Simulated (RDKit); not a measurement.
**C2H6Si2 (SMILES [SiH3]C#C[SiH3]): levels of theory compared**

Wanted: a comparison of 3 runs (MMFF94, UFF, extended Hückel) of C2H6Si2. 

The calculation is run with RDKit 2026.09.1.

2 further runs of the same task are left out: 2 set aside as unsound or not needed.

### Step 1. The system as given

C2H6Si2: 10 atoms, total charge 0, spin state singlet. As SMILES, `[SiH3]C#C[SiH3]`. Geometry: relaxed at GFN2-xTB.

Bond lengths: Si1–C2 1.848 Å, C2–C3 1.211 Å, C3–Si4 1.849 Å, Si1–H5 1.466 Å, Si1–H6 1.466 Å, Si1–H7 1.466 Å, Si4–H8 1.466 Å, Si4–H9 1.465 Å, Si4–H10 1.465 Å. Some angles: Si1–C2–C3 179.7°, C2–C3–Si4 179.5°, C2–Si1–H5 108.3°, C2–Si1–H6 108.4°, C2–Si1–H7 108.2°, C3–Si4–H8 108.4°, C3–Si4–H9 108.4°, C3–Si4–H10 108.1°, H5–Si1–H6 110.7°, H5–Si1–H7 110.6°.

### Step 2. A single-point energy at MMFF94 (run 1)

The input, mol.sdf:

```

     RDKit          3D

 10  9  0  0  0  0  0  0  0  0999 V2000
   -1.1276    1.8227   -1.1954 Si  0  0  0  0  0  4  0  0  0  0  0  0
   -0.2824    0.4503   -0.2908 C   0  0  0  0  0  0  0  0  0  0  0  0
    0.2709   -0.4531    0.2966 C   0  0  0  0  0  0  0  0  0  0  0  0
    1.1266   -1.8231    1.1961 Si  0  0  0  0  0  4  0  0  0  0  0  0
   -1.9888    1.2337   -2.2249 H   0  0  0  0  0  0  0  0  0  0  0  0
   -1.9230    2.5898   -0.2326 H   0  0  0  0  0  0  0  0  0  0  0  0
   -0.0993    2.6694   -1.8073 H   0  0  0  0  0  0  0  0  0  0  0  0
    0.6041   -3.0999    0.7013 H   0  0  0  0  0  0  0  0  0  0  0  0
    0.8564   -1.6744    2.6284 H   0  0  0  0  0  0  0  0  0  0  0  0
    2.5631   -1.7154    0.9286 H   0  0  0  0  0  0  0  0  0  0  0  0
  2  1  1  0
  3  2  3  0
  4  3  1  0
  5  1  1  0
  6  1  1  0
  7  1  1  0
  8  4  1  0
  9  4  1  0
 10  4  1  0
M  END
$$$$
```

The input, ff.py:

```python
# MMFF94 energy with RDKit
import json
import numpy as np
from rdkit import Chem
from rdkit.Chem import AllChem

m = Chem.MolFromMolFile("mol.sdf", removeHs=False)
symbols = [a.GetSymbol() for a in m.GetAtoms()]
start = m.GetConformer().GetPositions().copy()

props = AllChem.MMFFGetMoleculeProperties(m, mmffVariant="MMFF94")
ff = AllChem.MMFFGetMoleculeForceField(m, props)
e = ff.CalcEnergy()
g = np.array(ff.CalcGrad()).reshape(-1, 3)
print(f"MMFF94 energy {e:.5f} kcal/mol, gradient norm {np.linalg.norm(g):.4f} kcal/mol/angstrom")
print("atom  type  charge   gradient")
for i, a in enumerate(symbols):
    print(f"{a:<2}{i + 1:<3} {props.GetMMFFAtomType(i):4d} {props.GetMMFFPartialCharge(i):8.4f}  " + " ".join(f"{c:9.4f}" for c in g[i]))
names = ["Bond", "Angle", "StretchBend", "Oop", "Torsion", "VdW", "Ele"]
terms = []
for name in names:
    for other in names:
        getattr(props, f"SetMMFF{other}Term")(other == name)
    terms.append(AllChem.MMFFGetMoleculeForceField(m, props).CalcEnergy())
    print(f"{name:<12} {terms[-1]:11.5f} kcal/mol")
json.dump(dict(symbols=symbols, start=start.tolist(), energy=e, gradient=g.tolist(), charges_other=[props.GetMMFFPartialCharge(i) for i in range(len(symbols))], atom_types=[str(props.GetMMFFAtomType(i)) for i in range(len(symbols))], energy_term_names=names, energy_terms=terms), open("results.json", "w"))
```

Command:

```console
$ python ff.py
```

The log of the run:

```text
MMFF94 energy 19.36126 kcal/mol, gradient norm 45.4073 kcal/mol/angstrom
atom  type  charge   gradient
Si1     19   0.8940    -1.6693    2.3603   -1.5715
C 2      4  -0.2940   -13.0822   22.2842  -13.9970
C 3      4  -0.2940    13.1322  -22.0498   13.8389
Si4     19   0.8940     1.7107   -2.5647    1.9492
H 5      5  -0.2000     4.7686    0.2054    5.4770
H 6      5  -0.2000     4.4946   -5.1865   -2.4693
H 7      5  -0.2000    -2.7073   -5.5440    3.8252
H 8      5  -0.2000     0.8275    7.1999    0.6290
H 9      5  -0.2000    -0.1799    1.4944   -7.3093
H 10     5  -0.2000    -7.2949    1.8009   -0.3722
Bond             0.59130 kcal/mol
Angle            0.45233 kcal/mol
StretchBend      0.07657 kcal/mol
Oop              0.00000 kcal/mol
Torsion          0.00000 kcal/mol
VdW             -0.46794 kcal/mol
Ele             18.70900 kcal/mol
```

Run time: 0.16 s. Hardware: 1 thread of AMD EPYC 9R45 (Zen 5), shared host.

### Step 3. A single-point energy at UFF (run 2)

mol.sdf is that of step 2.

The input, ff.py:

```python
# UFF energy with RDKit
import json
import numpy as np
from rdkit import Chem
from rdkit.Chem import AllChem

mol = Chem.MolFromMolFile("mol.sdf", removeHs=False)
symbols = [a.GetSymbol() for a in mol.GetAtoms()]
start = mol.GetConformer().GetPositions().copy()

ff = AllChem.UFFGetMoleculeForceField(mol)
e = ff.CalcEnergy()
g = np.array(ff.CalcGrad()).reshape(-1, 3)
print(f"UFF energy {e:.5f} kcal/mol, gradient norm {np.linalg.norm(g):.4f} kcal/mol/angstrom")
json.dump(dict(symbols=symbols, start=start.tolist(), energy=e, gradient=g.tolist()), open("results.json", "w"))
```

Command:

```console
$ python ff.py
```

The log of the run:

```text
UFF energy 0.00749 kcal/mol, gradient norm 32.7196 kcal/mol/angstrom
```

Run time: 0.16 s. Hardware: 1 thread of AMD EPYC 9R45 (Zen 5), shared host.

### Step 4. Energy and one-electron properties at extended Hückel (run 3)

The input, mol.xyz:

```xyz
10

Si    -1.127610     1.822720    -1.195450
C     -0.282380     0.450310    -0.290820
C      0.270930    -0.453130     0.296640
Si     1.126620    -1.823080     1.196080
H     -1.988810     1.233710    -2.224910
H     -1.922970     2.589770    -0.232580
H     -0.099340     2.669410    -1.807310
H      0.604130    -3.099940     0.701290
H      0.856380    -1.674390     2.628420
H      2.563070    -1.715370     0.928620
```

The input, run.py:

```python
import json
import numpy as np
from rdkit import Chem
from rdkit.Chem import AllChem
from rdkit.Chem import rdDetermineBonds
from rdkit.Chem import rdEHTTools

molecule = Chem.MolFromXYZFile("mol.xyz")
symbols = [a.GetSymbol() for a in molecule.GetAtoms()]
start = molecule.GetConformer().GetPositions().copy()

ok, res = rdEHTTools.RunMol(molecule, keepOverlapAndHamiltonianMatrices=True)
if not ok:
    raise RuntimeError("the extended Hueckel run failed")
eps = np.array(res.GetOrbitalEnergies())
nel = res.numElectrons
homo = (nel + 1) // 2 - 1
print(f"{res.numOrbitals} orbitals, {nel} valence electrons, sum of one-electron energies {res.totalEnergy:.4f} eV")
for i in range(max(0, homo - 3), min(len(eps), homo + 4)):
    print(f"{i + 1:4d} {eps[i]:10.4f} eV", "(HOMO)" if i == homo else "(LUMO)" if i == homo + 1 else "")
q = np.array(res.GetAtomicCharges())
print("Mulliken charges:", " ".join(f"{a}{i + 1}={c:+.3f}" for i, (a, c) in enumerate(zip(symbols, q))))
op = res.GetReducedOverlapPopulationMatrix()
pairs = [(k, i, op[i * (i + 1) // 2 + k]) for i in range(len(symbols)) for k in range(i) if abs(op[i * (i + 1) // 2 + k]) > 0.1]
print("reduced overlap populations above 0.1")
for k, i, p in pairs:
    print(f"  {symbols[k]}{k + 1}-{symbols[i]}{i + 1} {p:7.3f}")
json.dump(dict(symbols=symbols, start=start.tolist(), energy=res.totalEnergy * 23.060548, homo=eps[homo], lumo=eps[homo + 1] if homo + 1 < len(eps) else None, orbital_energies=eps.round(4).tolist(), charges_mulliken=q.tolist(), bond_orders=[[k + 1, i + 1, round(p, 4)] for k, i, p in pairs], nel=nel), open("results.json", "w"))
```

Command:

```console
$ python run.py
```

The log of the run:

```text
22 orbitals, 22 valence electrons, sum of one-electron energies -372.4946 eV
   8   -15.0268 eV
   9   -13.3665 eV
  10   -13.3656 eV
  11   -13.2416 eV (HOMO)
  12    -7.3276 eV (LUMO)
  13    -7.3262 eV
  14     5.1101 eV
Mulliken charges: Si1=+0.957 C2=-0.321 C3=-0.321 Si4=+0.956 H5=-0.212 H6=-0.212 H7=-0.212 H8=-0.212 H9=-0.212 H10=-0.212
reduced overlap populations above 0.1
  Si1-C2   0.740
  C2-C3   1.921
  C3-Si4   0.740
  Si1-H5   0.738
  Si1-H6   0.738
  Si1-H7   0.737
  Si4-H8   0.738
  Si4-H9   0.738
  Si4-H10   0.738
```

Run time: 0.16 s. Hardware: 1 thread of AMD EPYC 9R45 (Zen 5), shared host.

Atomic charges (e):

```
atom  Mulliken
 Si1    +0.957
  C2    -0.321
  C3    -0.321
 Si4    +0.956
  H5    -0.212
  H6    -0.212
  H7    -0.212
  H8    -0.212
  H9    -0.212
 H10    -0.212
```

### Step 5. All runs side by side

| run | level | task | energy (Eh) | largest force (eV/Å) | wall time |
| --- | --- | --- | --- | --- | --- |
| 1 | MMFF94 | energy | 0.030854 | 1.274 | 0.16 s |
| 2 | UFF | energy | 0.000012 | 0.942 | 0.16 s |
| 3 | extended Hückel | properties | -13.688924 | – | 0.16 s |

### Step 6. What came out

| quantity | value |
| --- | --- |
| run 3: sum of orbital energies | -13.68892 Eh |
| run 3: HOMO energy | -13.24 eV |
| run 3: LUMO energy | -7.33 eV |
| run 3: HOMO–LUMO gap | 5.91 eV |

In words: Force-field and semi-empirical energies have zeros of their own, so their totals don't compare. All runs together took 0.48 s, the longest 0.16 s.
